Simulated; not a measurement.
# GdAg (CsCl type): the equilibrium volume

Aim: the volume at which the pressure of GdAg (CsCl type) vanishes.

Program: an electronic-structure code. Level of theory: DFT PBE, scalar-relativistic, plane waves, PAW. These are calculated values, not measurements.

**1. The structure to begin with**

Symmetry: Pm-3m, No. 221, cubic system. The conventional cell has a = 3.672 Å, b = 3.672 Å, c = 3.672 Å, α = 90.00°, β = 90.00°, γ = 90.00°. Gd (site symmetry m-3m) has 8 Ag at 3.18 Å in its first shell of neighbours. Around Ag (site symmetry m-3m) lie 8 Gd at 3.18 Å.

Coordinates:

```
CELL_PARAMETERS angstrom
3.67216 0.00000 0.00000
0.00000 3.67216 0.00000
0.00000 0.00000 3.67216
ATOMIC_POSITIONS crystal
Gd 0.00000 0.00000 0.00000
Ag 0.50000 0.50000 0.50000
```

The moments start at Gd 7.00 μB.

**2. At the starting volume**

Contents of input.yaml:

```yaml
crystal:
  lattice:
    - [3.672157161, 0.0, 0.0]
    - [0.0, 3.672157161, 0.0]
    - [0.0, 0.0, 3.672157161]
  atoms:
    - { symbol: Gd, position: [0.0, 0.0, 0.0], spin: 7.0 }
    - { symbol: Ag, position: [0.5, 0.5, 0.5] }
basis:
  ecutwfc: 420
  ecutrho_ratio: 4
kpoints:
  mp_grid: { grid: [10, 10, 10] }
hamiltonian:
  xc: pbe
scf:
  occupations: { method: gaussian, width: 0.05 }
output:
  forces: true
  stress: true
  eigenvalues: true
  populations: true
magnetization:
  spin_polarized: true
```

Launch:

```
$ dft run input.yaml --threads 2 --pin off --max-ram 2662MiB --backend cpu --events-out ev --progress --plain --runs-dir out
```

Standard output (excerpt; [...] marks lines left out):

```text
Warning: RAYON_NUM_THREADS=2 ignored (pool sized by the plan → 2); use --threads N
Gd: projections on atomic orbitals take those of the free atom [Kr 4d10] 4f7 5s2 5p6 5d1 6s2, of charge +0.00 (hamiltonian.pseudopotentials.projection_atoms); the dataset's partial waves leave at most 2.5e-4 of an orbital's norm unspanned inside its sphere
[...]
Pseudopotentials: kind: paw
Pseudopotential: Gd, paw, valence charge 18, recommended cutoff 420 eV (normal), Gd.paw
Pseudopotential: Ag, paw, valence charge 19, recommended cutoff 420 eV (normal), Ag.paw
Functional definition: PBE
[...]
Crystal: 2 atoms, lattice volume = 49.518 Å³
Basis set: ecut = 420 eV, 949 PW (Γ), exchange–correlation on 50×50×50 points (8 copies of the dense FFT grid, shifted against one another)
Bands: 27, of which v1, the nominal top of the filled ones, is band 19 counted from 1 (18 counted from 0)
Symmetry: 48 space group operations
Space group: Pm-3m (ITA 221), of the structure as read, at distance tolerance 3.7e-5 Å
Magnetic group: BNS 221.92 (UNI 1594), of the structure as read, at distance tolerance 3.7e-5 Å
k-points: 56 of 1000
[...]
Starting moments: Σ|m| = 7 μB on 1 of 2 sites
[...]
SCF iter   1: F=—  HF=-16923.911819 eV  |F-HF|=—  |Δ(HF+E_count)|=         —  Δρ=4.19e-2 (↑3.74e-2 ↓4.19e-2)  dr2=3.24e0  dr2_m=8.99e-2  M=7.037 μB ∫|m|=7.043 μB  β_m=0.30  ethr=3.10e-3  ⟨swp⟩=5.1  Hψ=10767  notcnv=0
[...]
spin=Collinear: Kerker preconditioning applied to the charge; magnetization (m = ρ↑ − ρ↓) channel mixes plain (no charge-response kernel on spin).
[...]
SCF iter  11: F=-16923.397500 eV  HF=-16923.397500 eV  |F-HF|=1.02e-10  |Δ(HF+E_count)|=   1.00e-8  Δρ=1.13e-6 (↑5.33e-7 ↓1.13e-6)  dr2=1.24e-9  dr2_m=6.58e-11  M=7.112 μB ∫|m|=7.121 μB  ethr=3.49e-11  ⟨swp⟩=6.4  Hψ=10852  notcnv=0
[...]
SCF converged after 11 iterations
Magnetization: 7.1123 μB (22.0562 up, 14.9438 down)
Absolute magnetization: 7.1228 μB (∫|ρ↑−ρ↓|, with the PAW one-centre terms)
Spin contamination: 0.0118 ħ² per cell (⟨S²⟩ above its minimum at these occupations)
Per-site moments (μB) at R_I (Å): [(6.968012780851235, 1.3118248225974138), (0.009195721049912708, 1.3118248225974138)]
Free energy (F): -16923.397500 eV
[...]
E sigma→0 (E₀):  -16923.396253 eV
Entropy (-TS):   -0.002495 eV (-1.247 meV/atom)
Fermi energy:    14.386359 eV
[...]
--- Forces (eV/Å), atoms counted from 1 ---
  atom   1  Gd     0.00000000    -0.00000000    -0.00000000
  atom   2  Ag     0.00000000     0.00000000    -0.00000000
[...]
--- Stress (GPa, compression-positive) ---
        0.747470       0.000000       0.000000
        0.000000       0.747470       0.000000
        0.000000       0.000000       0.747470
  P = ⅓ Tr σ = 0.7475 GPa (7.475 kbar)
--- Band table (eV; the first three rows and the last of 112) ---
  k-point 0 ↑: bands = ["-78.0363", "-41.4856", "-41.4856", "-41.4856", "-30.9834", "-8.2749", "-8.2749", "-8.2749", "8.1416", "9.0150", "9.0150", "9.6746", "9.6746", "9.6746", "9.6758", "9.6758", "9.6758", "9.6995", "9.7549", "9.7549", "9.7549", "14.6415", "14.6415", "18.5417", [...]
--- Löwdin populations: 2 sites ---
  site symbol       q [e]    m [muB]
     0     Gd     18.1450     7.1258
     1     Ag     18.6791    -0.0131
  spilling = 0.004755 (of n_electrons = 37.000000)
```

Wall time 6 s (2 threads of Arm Neoverse V2, shared host); peak memory 0.44 GiB.

This gives: volume 24.759 Å³/atom, pressure 0.75 GPa, metallic, spin moments in the atoms' spheres Gd 6.97 μB.

**3. Stepping to 24.882 Å³/atom**

Changes to input.yaml since step 2:

```diff
@@ -2,7 +2,7 @@
   lattice:
-    - [3.672157161, 0.0, 0.0]
-    - [0.0, 3.672157161, 0.0]
-    - [0.0, 0.0, 3.672157161]
+    - [3.6782466713, 0.0, 0.0]
+    - [0.0, 3.6782466713, 0.0]
+    - [0.0, 0.0, 3.6782466713]
   atoms:
-    - { symbol: Gd, position: [0.0, 0.0, 0.0], spin: 7.0 }
+    - { symbol: Gd, position: [0.0, 0.0, 0.0], spin: 7.66 }
     - { symbol: Ag, position: [0.5, 0.5, 0.5] }
```

Launch:

```
$ dft run input.yaml --threads 2 --pin off --max-ram 2662MiB --backend cpu --events-out ev --progress --plain --runs-dir out
```

Standard output (excerpt; [...] marks lines left out):

```text
Warning: RAYON_NUM_THREADS=2 ignored (pool sized by the plan → 2); use --threads N
Gd: projections on atomic orbitals take those of the free atom [Kr 4d10] 4f7 5s2 5p6 5d1 6s2, of charge +0.00 (hamiltonian.pseudopotentials.projection_atoms); the dataset's partial waves leave at most 2.5e-4 of an orbital's norm unspanned inside its sphere
[...]
Pseudopotentials: kind: paw
Pseudopotential: Gd, paw, valence charge 18, recommended cutoff 420 eV (normal), Gd.paw
Pseudopotential: Ag, paw, valence charge 19, recommended cutoff 420 eV (normal), Ag.paw
Functional definition: PBE
[...]
Crystal: 2 atoms, lattice volume = 49.765 Å³
Basis set: ecut = 420 eV, 949 PW (Γ), exchange–correlation on 50×50×50 points (8 copies of the dense FFT grid, shifted against one another)
Bands: 27, of which v1, the nominal top of the filled ones, is band 19 counted from 1 (18 counted from 0)
Symmetry: 48 space group operations
[...]
Absolute magnetization: 7.1195 μB (∫|ρ↑−ρ↓|, with the PAW one-centre terms)
Spin contamination: 0.0118 ħ² per cell (⟨S²⟩ above its minimum at these occupations)
Per-site moments (μB) at R_I (Å): [(6.966443626298688, 1.314000211726682), (0.008630111352655631, 1.314000211726682)]
Free energy (F): -16923.398410 eV
[...]
E sigma→0 (E₀):  -16923.397205 eV
Entropy (-TS):   -0.002410 eV (-1.205 meV/atom)
Fermi energy:    14.300997 eV
[...]
--- Forces (eV/Å), atoms counted from 1 ---
  atom   1  Gd    -0.00000000     0.00000000     0.00000000
  atom   2  Ag     0.00000000    -0.00000000    -0.00000000
[...]
--- Stress (GPa, compression-positive) ---
        0.443826       0.000000       0.000000
       -0.000000       0.443826       0.000000
        0.000000       0.000000       0.443826
  P = ⅓ Tr σ = 0.4438 GPa (4.438 kbar)
--- Band table (eV; the first three rows and the last of 112) ---
[... band rows left out ...]
[...]
--- Löwdin populations: 2 sites ---
  site symbol       q [e]    m [muB]
     0     Gd     18.1402     7.1226
     1     Ag     18.6831    -0.0136
  spilling = 0.004775 (of n_electrons = 37.000000)
```

Run time: 6 s. Hardware: 2 threads of Arm Neoverse V2, shared host; peak memory 0.44 GiB.

This gives: volume 24.882 Å³/atom, pressure 0.44 GPa, no gap, spin moments in the atoms' spheres Gd 6.97 μB.

**4. Next volume: 25.069 Å³/atom**

Changes to input.yaml since step 3:

```diff
@@ -2,5 +2,5 @@
   lattice:
-    - [3.6782466713, 0.0, 0.0]
-    - [0.0, 3.6782466713, 0.0]
-    - [0.0, 0.0, 3.6782466713]
+    - [3.6874189743, 0.0, 0.0]
+    - [0.0, 3.6874189743, 0.0]
+    - [0.0, 0.0, 3.6874189743]
   atoms:
```

Launch:

```
$ dft run input.yaml --threads 2 --pin off --max-ram 2662MiB --backend cpu --events-out ev --progress --plain --runs-dir out
```

Standard output (excerpt; [...] marks lines left out):

```text
Warning: RAYON_NUM_THREADS=2 ignored (pool sized by the plan → 2); use --threads N
Gd: projections on atomic orbitals take those of the free atom [Kr 4d10] 4f7 5s2 5p6 5d1 6s2, of charge +0.00 (hamiltonian.pseudopotentials.projection_atoms); the dataset's partial waves leave at most 2.5e-4 of an orbital's norm unspanned inside its sphere
[...]
Pseudopotentials: kind: paw
Pseudopotential: Gd, paw, valence charge 18, recommended cutoff 420 eV (normal), Gd.paw
Pseudopotential: Ag, paw, valence charge 19, recommended cutoff 420 eV (normal), Ag.paw
Functional definition: PBE
[...]
Crystal: 2 atoms, lattice volume = 50.138 Å³
Basis set: ecut = 420 eV, 949 PW (Γ), exchange–correlation on 50×50×50 points (8 copies of the dense FFT grid, shifted against one another)
Bands: 27, of which v1, the nominal top of the filled ones, is band 19 counted from 1 (18 counted from 0)
Symmetry: 48 space group operations
[...]
Absolute magnetization: 7.1153 μB (∫|ρ↑−ρ↓|, with the PAW one-centre terms)
Spin contamination: 0.0119 ħ² per cell (⟨S²⟩ above its minimum at these occupations)
Per-site moments (μB) at R_I (Å): [(6.964490055774839, 1.3172768837829802), (0.007893367630866123, 1.3172768837829802)]
Free energy (F): -16923.398921 eV
[...]
E sigma→0 (E₀):  -16923.397769 eV
Entropy (-TS):   -0.002304 eV (-1.152 meV/atom)
Fermi energy:    14.173349 eV
[...]
--- Forces (eV/Å), atoms counted from 1 ---
  atom   1  Gd    -0.00000000     0.00000000     0.00000000
  atom   2  Ag     0.00000000    -0.00000000     0.00000000
[...]
--- Stress (GPa, compression-positive) ---
       -0.001881       0.000000       0.000000
        0.000000      -0.001881       0.000000
        0.000000       0.000000      -0.001881
  P = ⅓ Tr σ = -0.0019 GPa (-0.019 kbar)
--- Band table (eV; the first three rows and the last of 112) ---
[... band rows left out ...]
[...]
--- Löwdin populations: 2 sites ---
  site symbol       q [e]    m [muB]
     0     Gd     18.1332     7.1187
     1     Ag     18.6891    -0.0143
  spilling = 0.004804 (of n_electrons = 37.000000)
```

Run time: 6 s. Hardware: 2 threads of Arm Neoverse V2, shared host; peak memory 0.44 GiB.

In short: volume 25.069 Å³/atom, pressure 0.00 GPa, a metal on this mesh, spin moments in the atoms' spheres Gd 6.96 μB.

**5. Pressure against volume so far**

| step | level | mesh | relaxed | volume (Å³/atom) | pressure (GPa) |
| --- | --- | --- | --- | --- | --- |
| 2 | PBE | 10×10×10 | nothing | 24.759 | 0.75 |
| 3 | PBE | 10×10×10 | nothing | 24.882 | 0.44 |
| 4 | PBE | 10×10×10 | nothing | 25.069 | 0.00 |

The cell before and after:

| cell as typed | before | after | change |
| --- | --- | --- | --- |
| a (Å) | 3.672 | 3.687 | +0.4 % |
| b (Å) | 3.672 | 3.687 | +0.4 % |
| c (Å) | 3.672 | 3.687 | +0.4 % |
| volume (Å³/atom) | 24.759 | 25.069 | +1.3 % |
| shortest distance (Å) | 3.180 | 3.193 | +0.4 % |
| space group | Pm-3m | Pm-3m | same |

**6. Results**

```
               quantity                                                                      value
                 volume                                                             25.069 Å³/atom
               pressure                                                                   0.00 GPa
      conventional cell  a = 3.687 Å, b = 3.687 Å, c = 3.687 Å, α = 90.00°, β = 90.00°, γ = 90.00°
        gap on the mesh                                                               none (metal)
spin moments in spheres                                                                 Gd 6.96 μB
```

**Reading.** Over the 3 runs shown the cell moved from 24.76 to 25.07 Å³/atom, a change of +1.3 %, where the pressure is zero within 0.01 GPa. No U acts on the 4f shell, so its levels can lie too near the Fermi level. Spin–orbit coupling is left out, though the cell holds Gd; it splits the 4f levels.
